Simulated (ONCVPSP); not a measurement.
# Pseudopotential generation for Ac: ONCV, PBE

Aim: build the potential from the settings below, then test how well it stands in for the atom: other configurations, scattering, ghost states and the plane-wave cutoff that it needs.

The numbers are computed with ONCVPSP 4.0.1 (PBE, scalar-relativistic, spin-unpolarised reference atom).

## 1. The atom and the settings

Typed settings, in words:

```
element                 : actinium (Ac, Z = 89)
type                    : optimised norm-conserving Vanderbilt (ONCV)
frozen core             : [Xe] 4f14 5d10
valence charge          : 11
reference configuration : 6s2 6p6 6d1 (charge +2)
partial waves           : 6s: rc 1.85 bohr, ncon 5, nbas 8, qcut 3.1 1/bohr, 3 projectors, debl 0.7 Ha; 6p: rc 2.85 bohr, ncon 4, nbas 8, qcut 3.7 1/bohr, 2 projectors, debl 1.1 Ha; 6d: rc 4.00 bohr, ncon 4, nbas 9, qcut 4.4 1/bohr, 2 projectors, debl 1.6 Ha; f scattering state at 0.36 Ha: rc 3.30 bohr, ncon 4, nbas 7, qcut 3.3 1/bohr, 1 projector
local potential         : polynomial inside 1.20 bohr (lpopt 5, dvloc0 6 Ha)
core correction         : Teter function fitted to the true core (icmod 2), fcfact 0.15
```

An earlier all-electron run gives the scale for the radii.

All-electron outer shells of the reference configuration (PBE, scalar-relativistic, ld1.x):

| shell | level (eV) | outermost node (bohr) | outermost maximum (bohr) |
| --- | --- | --- | --- |
| 6p | -32.49 | 0.95 | 1.75 |
| 7s | -13.92 | 1.88 | 3.44 |
| 6d | -13.36 | 1.17 | 2.49 |
| 5f | -12.13 | 0.47 | 1.25 |
| 7p | -9.64 | 2.32 | 4.37 |

## 2. Generating the potential

Contents of Ac.dat:

```
# ATOM AND REFERENCE CONFIGURATION
# atsym  z   nc   nv     iexc    psfile
  Ac 89.00   13    3        4      upf
#
#   n    l    f
    1    0    2.00
    2    0    2.00
    2    1    6.00
    3    0    2.00
    3    1    6.00
    3    2   10.00
    4    0    2.00
    4    1    6.00
    4    2   10.00
    4    3   14.00
    5    0    2.00
    5    1    6.00
    5    2   10.00
    6    0    2.00
    6    1    6.00
    6    2    1.00
#
# PSEUDOPOTENTIAL AND OPTIMIZATION
# lmax
    3
#
#   l,   rc,      ep,       ncon, nbas, qcut
    0    1.85    0.00    5    8    3.10
    1    2.85    0.00    4    8    3.70
    2    4.00    0.00    4    9    4.40
    3    3.30    0.36    4    7    3.30
#
# LOCAL POTENTIAL
# lloc, lpopt,  rc(5),   dvloc0
    4    5    1.20    6.00
#
# VANDERBILT-KLEINMAN-BYLANDER PROJECTORs
# l, nproj, debl
    0    3    0.70
    1    2    1.10
    2    2    1.60
    3    1    3.60
#
# MODEL CORE CHARGE
# icmod, fcfact, rcfact
    2    0.15    0.75
#
# LOG DERIVATIVE ANALYSIS
# epsh1, epsh2, depsh
   -3.00    5.00    0.02
#
# OUTPUT GRID
# rlmax, drl
    6.00    0.01
#
# TEST CONFIGURATIONS
# ncnf
    4
# nvcnf
#   n    l    f
    4
    6    0    2.00
    6    1    6.00
    6    2    1.00
    7    0    2.00
#
    4
    6    0    2.00
    6    1    6.00
    6    2    1.00
    7    0    1.00
#
    3
    6    0    2.00
    6    1    6.00
    6    2    0.00
#
    5
    6    0    2.00
    6    1    6.00
    6    2    0.00
    5    3    1.00
    7    0    1.00
#
```

The run is started by

```
$ oncvpsp.x < Ac.dat > Ac.out
```

Output in Ac.out (without the consistency checks and plot data):

```text
ONCVPSP  (Optimized Norm-Conservinng Vanderbilt PSeudopotential)
scalar-relativistic version 4.0.1

#   n    l    f        energy (Ha)
    1    0    2.00    -3.9372257E+03
    2    0    2.00    -7.2721147E+02
    2    1    6.00    -6.1042774E+02
    3    0    2.00    -1.8169177E+02
    3    1    6.00    -1.4900320E+02
    3    2   10.00    -1.1927572E+02
    4    0    2.00    -4.5495920E+01
    4    1    6.00    -3.4809760E+01
    4    2   10.00    -2.3588855E+01
    4    3   14.00    -1.1517251E+01
    5    0    2.00    -1.0120848E+01
    5    1    6.00    -6.8993192E+00
    5    2   10.00    -3.4069754E+00
    6    0    2.00    -1.9505092E+00
    6    1    6.00    -1.1938886E+00
    6    2    1.00    -4.9092224E-01

Reference configufation results
  iterations    21
  all-electron total energy (Ha)   -2.57032332D+04

Begin loop to  construct optimized pseudo wave functions
and semi-local pseudopoentials for all angular momenta

WARNING wellstate: negative energy specified for n= 7 l=  0
WARNING scattering state with energy  0.25000000
WARNING will be used for the first projector

   Wellstate for l =  0  n =  8
     eigenvalue =   0.2500
     asymptotic potential =   0.7500
     half-point radius =  4.8372

   Wellstate for l =  0  n =  8
     eigenvalue =   0.9500
     asymptotic potential =   1.4500
     half-point radius =  3.4700

Calculating optimized projector #   1

 for l=   0

    Fraction of norm inside rc  0.717971
    Optimizing pswf for qcut=   3.10 a_B^-1,  ecut=   4.80 Ha
    Residual kinetic energy error=  1.08D-01 Ha

    Energy error per electron        Cutoff
         Ha          eV             Ha
         0.01000     0.27211       31.43
         0.00100     0.02721       43.81
         0.00010     0.00272       50.76
         0.00001     0.00027       56.61

Calculating optimized projector #   2

 for l=   0

    Fraction of norm inside rc  0.050107
    Optimizing pswf for qcut=   3.10 a_B^-1,  ecut=   4.80 Ha
    Residual kinetic energy error=  4.62D-02 Ha

    Energy error per electron        Cutoff
         Ha          eV             Ha
         0.01000     0.27211        7.78
         0.00100     0.02721       29.48
         0.00010     0.00272       42.02
         0.00001     0.00027       64.29

Calculating optimized projector #   3

 for l=   0

    Fraction of norm inside rc  0.054512
    Optimizing pswf for qcut=   3.10 a_B^-1,  ecut=   4.80 Ha
    Residual kinetic energy error=  8.97D-02 Ha

    Energy error per electron        Cutoff
         Ha          eV             Ha
         0.01000     0.27211        9.79
         0.00100     0.02721       33.19
         0.00010     0.00272       62.44
         0.00001     0.00027       74.95

WARNING wellstate: negative energy specified for n= 7 l=  1
WARNING scattering state with energy  0.25000000
WARNING will be used for the first projector

   Wellstate for l =  1  n =  8
     eigenvalue =   0.2500
     asymptotic potential =   0.7500
     half-point radius =  6.0560

Calculating optimized projector #   1

 for l=   1

    Fraction of norm inside rc  0.911504
    Optimizing pswf for qcut=   3.70 a_B^-1,  ecut=   6.83 Ha
    Residual kinetic energy error=  3.00D-05 Ha

    Energy error per electron        Cutoff
         Ha          eV             Ha
         0.01000     0.27211        2.94
         0.00100     0.02721        3.76
         0.00010     0.00272        4.93
         0.00001     0.00027       17.60

Calculating optimized projector #   2

 for l=   1

    Fraction of norm inside rc  0.124661
    Optimizing pswf for qcut=   3.70 a_B^-1,  ecut=   6.83 Ha
    Residual kinetic energy error=  2.17D-04 Ha

    Energy error per electron        Cutoff
         Ha          eV             Ha
         0.01000     0.27211        2.97
         0.00100     0.02721        4.07
         0.00010     0.00272       10.38
         0.00001     0.00027       29.68

   Wellstate for l =  2  n =  9
     eigenvalue =   1.1091
     asymptotic potential =   1.6091
     half-point radius =  6.8158

Calculating optimized projector #   1

 for l=   2

    Fraction of norm inside rc  0.843356
    Optimizing pswf for qcut=   4.40 a_B^-1,  ecut=   9.68 Ha
    Residual kinetic energy error=  6.65D-10 Ha

    Energy error per electron        Cutoff
         Ha          eV             Ha
         0.01000     0.27211        3.06
         0.00100     0.02721        4.31
         0.00010     0.00272        5.42
         0.00001     0.00027        6.44

Calculating optimized projector #   2

 for l=   2

    Fraction of norm inside rc  0.219660
    Optimizing pswf for qcut=   4.40 a_B^-1,  ecut=   9.68 Ha
    Residual kinetic energy error=  4.67D-08 Ha

    Energy error per electron        Cutoff
         Ha          eV             Ha
         0.01000     0.27211        3.92
         0.00100     0.02721        5.02
         0.00010     0.00272        6.02
         0.00001     0.00027        7.41

WARNING wellstate: localized bound state found for n= 5 l= 3
WARNING this state with energy -0.44578383
WARNING will be used for the first projector

Calculating optimized projector #   1

 for l=   3

    Fraction of norm inside rc  0.931250
    Optimizing pswf for qcut=   3.30 a_B^-1,  ecut=   5.46 Ha
    Residual kinetic energy error=  7.13D-02 Ha

    Energy error per electron        Cutoff
         Ha          eV             Ha
         0.01000     0.27211       15.15
         0.00100     0.02721       18.81
         0.00010     0.00272       24.96
         0.00001     0.00027       37.45

Construct Vanderbilt / Kleinmman-Bylander projectors

B matrix Hermiticity error, ll=   0
   1   2   -2.2136E-04
   1   3   -3.1676E-04
   2   3   -3.0637E-05

  Orthonormal projector coefficients  1.7345E+02  1.1147E+01  3.1864E+00

B matrix Hermiticity error, ll=   1
   1   2   -1.0834E-04

  Orthonormal projector coefficients  6.1710E+00  6.8174E-01

B matrix Hermiticity error, ll=   2
   1   2    6.3354E-05

  Orthonormal projector coefficients  3.9952E+00  3.0296E-01

Model core correction analysis
  based on d2Exc/dn_idn_j

d2excae - all-electron derivatives

   -2.393274D-02   -1.929316D-02   -7.123614D-03
   -1.929307D-02   -2.128166D-02   -1.393402D-02
   -7.122868D-03   -1.393381D-02   -2.355404D-02

d2excps - pseudofunction derivatives with no core correction

   -3.480936D-02   -2.555088D-02   -9.301454D-03
   -2.555233D-02   -2.352649D-02   -1.455013D-02
   -9.301097D-03   -1.454977D-02   -2.355069D-02

rms 2nd derivative error    4.852540E-03

amplitude prefactor, scale prefactor
    6.0740    1.2291

d2excps - pseudofunction derivatives with core correction

   -2.532855D-02   -1.987435D-02   -8.518407D-03
   -1.987462D-02   -2.000279D-02   -1.416355D-02
   -8.517752D-03   -1.416324D-02   -2.355541D-02

rms 2nd derivative error    9.577894E-04

Pseudoatom total energy  -29.398565

Diagnostic tests using Vanderbilt-Kleinman-Bylander pseudopotentials
  1 or more projectors used as specified by nproj input data

   l    rcore       rmatch      e in        delta e   norm test  slope test

   0   1.8522135   1.9084507  -1.9505092  -0.0000074   1.0001314   1.0001455
   0   1.8522135   1.9084507   0.2500000   0.0000026   1.0003742   1.0003742
   0   1.8522135   1.9084507   0.9500000   0.0000503   1.0004030   1.0004030

   1   2.8664452   2.9534767  -1.1938886  -0.0000003   1.0000608   1.0000629
   1   2.8664452   2.9534767   0.2500000   0.0000082   1.0002326   1.0002326

   2   4.0071035   4.1287678  -0.4909222  -0.0000002   1.0000193   1.0000229
   2   4.0071035   4.1287678   1.1090778   0.0000005   1.0000902   1.0000902

   3   3.3089879   3.4094559  -0.4457838  -0.0000012   0.9999941   0.9999939

 Testing for bound ghosts
   n   l    E NL Schr. Eq   E Basis Diag.   E Cutoff

   1   0       -1.950517       -1.950500    101.69

   2   1       -1.193889       -1.193868     37.04

   3   2       -0.490922       -0.490910     27.67

   4   3       -0.445785       -0.445469     19.82

 Testing for highly-localized positive-energy ghosts
       l    <radius>/rc     E Basis Diag.   E Cutoff

       0        0.228711        0.728892    101.69  WARNING - GHOST(+)

       0        0.415845      220.610556    101.69  WARNING - GHOST(+)

       1        0.302417        0.611305     37.04  WARNING - GHOST(+)

       2        0.756273        2.515410     27.67  WARNING - GHOST(+)

       3        0.563924        0.862884     19.82  WARNING - GHOST(+)

Test configuration 0

   n   l     f        eae           eps        diff
   1   0  2.0000-3937.22573634
   2   0  2.0000 -727.21147405
   2   1  6.0000 -610.42774363
   3   0  2.0000 -181.69177052
   3   1  6.0000 -149.00319744
   3   2 10.0000 -119.27572272
   4   0  2.0000  -45.49592035
   4   1  6.0000  -34.80975974
   4   2 10.0000  -23.58885545
   4   3 14.0000  -11.51725124
   5   0  2.0000  -10.12084807
   5   1  6.0000   -6.89931924
   5   2 10.0000   -3.40697541
   6   0  2.0000   -1.95050922   -1.95051664   -7.42D-06
   6   1  6.0000   -1.19388860   -1.19388892   -3.21D-07
   6   2  1.0000   -0.49092224   -0.49092243   -1.94D-07

    Total energies and differences
      AE_ref= -2.57032332D+04  AE_tst= -2.57032332D+04  dif=  0.00D+00
      PS_ref= -2.93985655D+01  PS_tst= -2.93985655D+01  dif= -2.13D-14
      PSP excitation error=  2.13D-14

Test configuration 1

   n   l     f        eae           eps        diff
   1   0  2.0000-3936.75964276
   2   0  2.0000 -726.74668647
   2   1  6.0000 -609.96296862
   3   0  2.0000 -181.22699204
   3   1  6.0000 -148.53842503
   3   2 10.0000 -118.81100840
   4   0  2.0000  -45.03128508
   4   1  6.0000  -34.34518221
   4   2 10.0000  -23.12434158
   4   3 14.0000  -11.05274549
   5   0  2.0000   -9.65715540
   5   1  6.0000   -6.43603385
   5   2 10.0000   -2.94468589
   6   0  2.0000   -1.49158693   -1.49151255    7.44D-05
   6   1  6.0000   -0.73944880   -0.73949524   -4.64D-05
   6   2  1.0000   -0.08277037   -0.08296000   -1.90D-04
   7   0  2.0000   -0.14497874   -0.14497812    6.25D-07

    Total energies and differences
      AE_ref= -2.57032332D+04  AE_tst= -2.57038766D+04  dif= -6.43D-01
      PS_ref= -2.93985655D+01  PS_tst= -3.00422636D+01  dif= -6.44D-01
      PSP excitation error=  2.40D-04

Test configuration 2

   n   l     f        eae           eps        diff
   1   0  2.0000-3936.97444227
   2   0  2.0000 -726.96091656
   2   1  6.0000 -610.17719622
   3   0  2.0000 -181.44124361
   3   1  6.0000 -148.75267554
   3   2 10.0000 -119.02522792
   4   0  2.0000  -45.24551349
   4   1  6.0000  -34.55939204
   4   2 10.0000  -23.33852785
   4   3 14.0000  -11.26693063
   5   0  2.0000   -9.87109469
   5   1  6.0000   -6.64983989
   5   2 10.0000   -3.15813610
   6   0  2.0000   -1.70407783   -1.70412472   -4.69D-05
   6   1  6.0000   -0.95085297   -0.95094625   -9.33D-05
   6   2  1.0000   -0.27369279   -0.27385865   -1.66D-04
   7   0  1.0000   -0.31870128   -0.31875145   -5.02D-05

    Total energies and differences
      AE_ref= -2.57032332D+04  AE_tst= -2.57036466D+04  dif= -4.13D-01
      PS_ref= -2.93985655D+01  PS_tst= -2.98121340D+01  dif= -4.14D-01
      PSP excitation error=  1.45D-04

Test configuration 3

   n   l     f        eae           eps        diff
   1   0  2.0000-3937.57159151
   2   0  2.0000 -727.55922274
   2   1  6.0000 -610.77544247
   3   0  2.0000 -182.03874715
   3   1  6.0000 -149.35014021
   3   2 10.0000 -119.62291223
   4   0  2.0000  -45.84196949
   4   1  6.0000  -35.15570748
   4   2 10.0000  -23.93477653
   4   3 14.0000  -11.86311063
   5   0  2.0000  -10.46478322
   5   1  6.0000   -7.24259914
   5   2 10.0000   -3.74936610
   6   0  2.0000   -2.28494528   -2.28385124    1.09D-03
   6   1  6.0000   -1.51564685   -1.51545723    1.90D-04

    Total energies and differences
      AE_ref= -2.57032332D+04  AE_tst= -2.57026055D+04  dif=  6.28D-01
      PS_ref= -2.93985655D+01  PS_tst= -2.87706369D+01  dif=  6.28D-01
      PSP excitation error= -2.29D-04

Test configuration 4

   n   l     f        eae           eps        diff
   1   0  2.0000-3936.86491937
   2   0  2.0000 -726.84558336
   2   1  6.0000 -610.06242758
   3   0  2.0000 -181.31730751
   3   1  6.0000 -148.62877281
   3   2 10.0000 -118.90189339
   4   0  2.0000  -45.12226894
   4   1  6.0000  -34.43634835
   4   2 10.0000  -23.21545814
   4   3 14.0000  -11.14298072
   5   0  2.0000   -9.74760959
   5   1  6.0000   -6.52844236
   5   2 10.0000   -3.04314491
   6   0  2.0000   -1.62565617   -1.64303088   -1.74D-02
   6   1  6.0000   -0.89069801   -0.89861938   -7.92D-03
   5   3  1.0000   -0.13887844   -0.16276749   -2.39D-02
   7   0  1.0000   -0.30189359   -0.29826530    3.63D-03

    Total energies and differences
      AE_ref= -2.57032332D+04  AE_tst= -2.57035584D+04  dif= -3.25D-01
      PS_ref= -2.93985655D+01  PS_tst= -2.97380124D+01  dif= -3.39D-01
      PSP excitation error=  1.43D-02
```

Wall time 4.8 s (1 thread of Intel Xeon 6975P-C, shared host).

The projector energies used in the s channel were -1.951, 0.250, 0.950 Ha; the program set a typed value aside. The projector energies used in the p channel were -1.194, 0.250 Ha; the program set a typed value aside. The projector energies used in the f channel were -0.446 Ha; the program set a typed value aside.

Partial waves on a coarse radial grid (AE all-electron, PS pseudo):

```csv
r (bohr),6p AE,6p PS,6d AE,6d PS
0.200,0.1077,0.0275,0.0950,0.0019
0.400,0.0376,0.1053,0.0684,0.0142
0.600,-0.4321,0.2217,-0.2363,0.0451
0.800,-0.2980,0.3599,-0.2963,0.0982
1.000,0.1042,0.5015,-0.1647,0.1718
1.200,0.4746,0.6278,0.0343,0.2602
1.400,0.7155,0.7233,0.2289,0.3546
1.600,0.8294,0.7786,0.3897,0.4454
1.800,0.8482,0.7917,0.5089,0.5242
2.000,0.8057,0.7666,0.5886,0.5850
2.200,0.7292,0.7104,0.6345,0.6251
2.400,0.6382,0.6326,0.6535,0.6446
2.600,0.5451,0.5443,0.6520,0.6457
2.800,0.4570,0.4569,0.6357,0.6320
3.000,0.3777,0.3777,0.6090,0.6072
3.200,0.3088,0.3088,0.5756,0.5748
3.400,0.2502,0.2502,0.5382,0.5379
3.600,0.2012,0.2012,0.4987,0.4986
3.800,0.1608,0.1608,0.4585,0.4585
4.000,0.1278,0.1278,0.4188,0.4188
4.200,0.1011,0.1011,0.3803,0.3803
4.400,0.0796,0.0796,0.3435,0.3435
4.600,0.0625,0.0625,0.3089,0.3089
4.800,0.0489,0.0489,0.2765,0.2765
5.000,0.0381,0.0381,0.2465,0.2465
5.200,0.0297,0.0296,0.2190,0.2190
```

Densities times 4π (e/bohr³); a dash where the program caps the true core:

```csv
r (bohr),pseudo valence,true core,model core
0.200,0.2882,–,15.48
0.600,1.278,–,10.9
1.000,2.233,–,5.259
1.400,2.581,2.522,1.633
1.800,1.671,0.2812,0.2809
2.200,0.8372,0.03127,0.01698
2.600,0.3586,0.003505,2.88e-05
3.000,0.1442,0.0003966,0.0002376
3.400,0.05937,4.533e-05,2.79e-07
3.800,0.02571,5.223e-06,1.462e-05
4.200,0.01177,6.141e-07,3.423e-07
4.600,0.005636,1e-07,1.6e-06
5.000,0.002784,0,1e-07
```

## 3. The configuration tests of the same run

The tests as a table, with energies relative to 6s2 6p6 6d1.

| valence configuration | charge | ΔE all-electron (eV) | error AE − PS (meV) |
| --- | --- | --- | --- |
| 6s2 6p6 6d1 7s2 | 0 | -17.509 | +6.5 |
| 6s2 6p6 6d1 7s1 | +1 | -11.250 | +3.9 |
| 6s2 6p6 6d0 | +3 | 17.081 | -6.2 |
| 5f1 6s2 6p6 6d0 7s1 | +1 | -8.848 | +389 |

## 4. Scattering by logarithmic derivatives

Taken from the files of the generation run. The phase is arctan(r·R′/R) of the radial function R, unwrapped, with energies in Ha. A pole is an energy at which the radial function vanishes at the test radius. The pseudo phase is shifted by a multiple of π to meet the all-electron one at the reference energy. Levels narrower than the energy grid can be missing from the poles. The last column is the largest difference on the grid between −0.5 and +0.5 Ha.

| channel | radius (bohr) | reference (Ha) | poles AE | poles PS | window around the reference with phases within 0.05 rad (Ha) | largest difference near zero (rad) |
| --- | --- | --- | --- | --- | --- | --- |
| s | 1.87 | -1.95 | -0.49 | -0.49, 0.74 | below 0.7 | 0.000 |
| p | 2.90 | -1.19 | -0.97, 2.28 | -0.97, 0.60, 2.33 | below 0.6 | 0.001 |
| d | 4.06 | -0.49 | -0.35, 1.16, 3.51 | -0.35, 1.16, 2.49, 3.85 | below 1.9 | 0.008 |
| f | 3.35 | -0.45 | -0.38, 1.21, 3.91 | -0.37, 0.86, 3.24 | -0.5 to -0.3 | 1.267 |

Phases (rad) along the scan:

```csv
E (Ha),f AE,f PS,p AE,p PS
-2.98,1.424,1.423,1.359,1.359
-2.54,1.408,1.407,1.319,1.318
-2.10,1.386,1.385,1.240,1.239
-1.66,1.353,1.352,0.955,0.954
-1.22,1.293,1.293,-1.253,-1.253
-0.78,1.113,1.127,-1.676,-1.677
-0.34,-1.668,-1.648,-1.879,-1.880
0.10,-2.732,-2.166,-2.388,-2.388
0.54,-4.402,-3.674,-3.983,-4.014
0.98,-4.648,-7.155,-4.454,-7.585
1.42,-4.766,-7.641,-4.593,-7.728
1.86,-4.927,-7.738,-4.664,-7.800
2.30,-6.224,-7.790,-4.715,-7.851
2.74,-7.618,-7.824,-4.761,-7.896
3.18,-7.762,-7.851,-4.816,-7.950
3.62,-7.824,-7.874,-4.909,-8.046
4.06,-7.869,-7.896,-5.190,-8.389
4.50,-7.918,-7.922,-6.934,-10.401
4.94,-8.001,-7.956,-7.581,-10.803
```

## 5. Convergence and ghost test

Read off the output, the cutoffs (Ha) at which the residual kinetic energy of the hardest occupied pseudo-wave falls to 1 and 0.1 mHa per electron: 44 Ha and 51 Ha.

The program's own ghost test: no bound ghost flagged; GHOST(+) flagged for s at 19.8 eV, s at 6003.1 eV, p at 16.6 eV, d at 68.4 eV, f at 23.5 eV.

Cutoff (Ha) at which the first wave of each channel reaches a given error (Ha per electron):

```csv
error,s,p,d,f
1.0e-02,31.4,2.9,3.1,15.1
3.2e-03,38.9,3.4,3.7,17.1
1.0e-03,43.8,3.8,4.3,18.8
3.2e-04,47.6,4.2,4.9,20.4
1.0e-04,50.8,4.9,5.4,25.0
3.2e-05,53.4,7.0,6.0,29.7
1.0e-05,56.6,17.6,6.4,37.4
```

## 6. Outcome

| quantity | value |
| --- | --- |
| cutoffs for 1 and 0.1 mHa per electron, occupied waves | 44 Ha and 51 Ha |
| bound ghosts | none found |
| GHOST(+) flags | s at 20 eV, p at 17 eV, d at 68 eV, f at 23 eV (1 near or above the test basis's cutoff) |
| largest test error (AE − PS) | +389 meV, for 5f1 6s2 6p6 6d0 7s1 |
| largest phase difference near zero energy, channels read | 1.267 rad |
| rms error of d²Exc/dn², without and with the model core | 4.85 and 0.96 mHa |
| projector energies reset by the program | s: -1.951, 0.250, 0.950 Ha; p: -1.194, 0.250 Ha; f: -0.446 Ha |

In words: By total energies transferability is poor: the largest error is 389 meV on 8.8 eV, for 5f1 6s2 6p6 6d0 7s1. The potential is hard: the looser tolerance needs 44 Ha. At the looser tolerance the 6s wave is the slowest; 6d needs 4 Ha. No bound ghost shows below the valence levels. Of the channels read, f scatters worst near zero energy, by up to 1.27 rad. In the f channel the atom's pole at 1.21 Ha sits lower, at 0.86 Ha, in the pseudo curve. The pseudo curves have poles with no partner nearby in the atom's: s at 0.74 Ha, p at 0.60 Ha. At positive energy that is a spurious or a displaced resonance. The program also flags highly localised states, GHOST(+) (s, p, d, f).
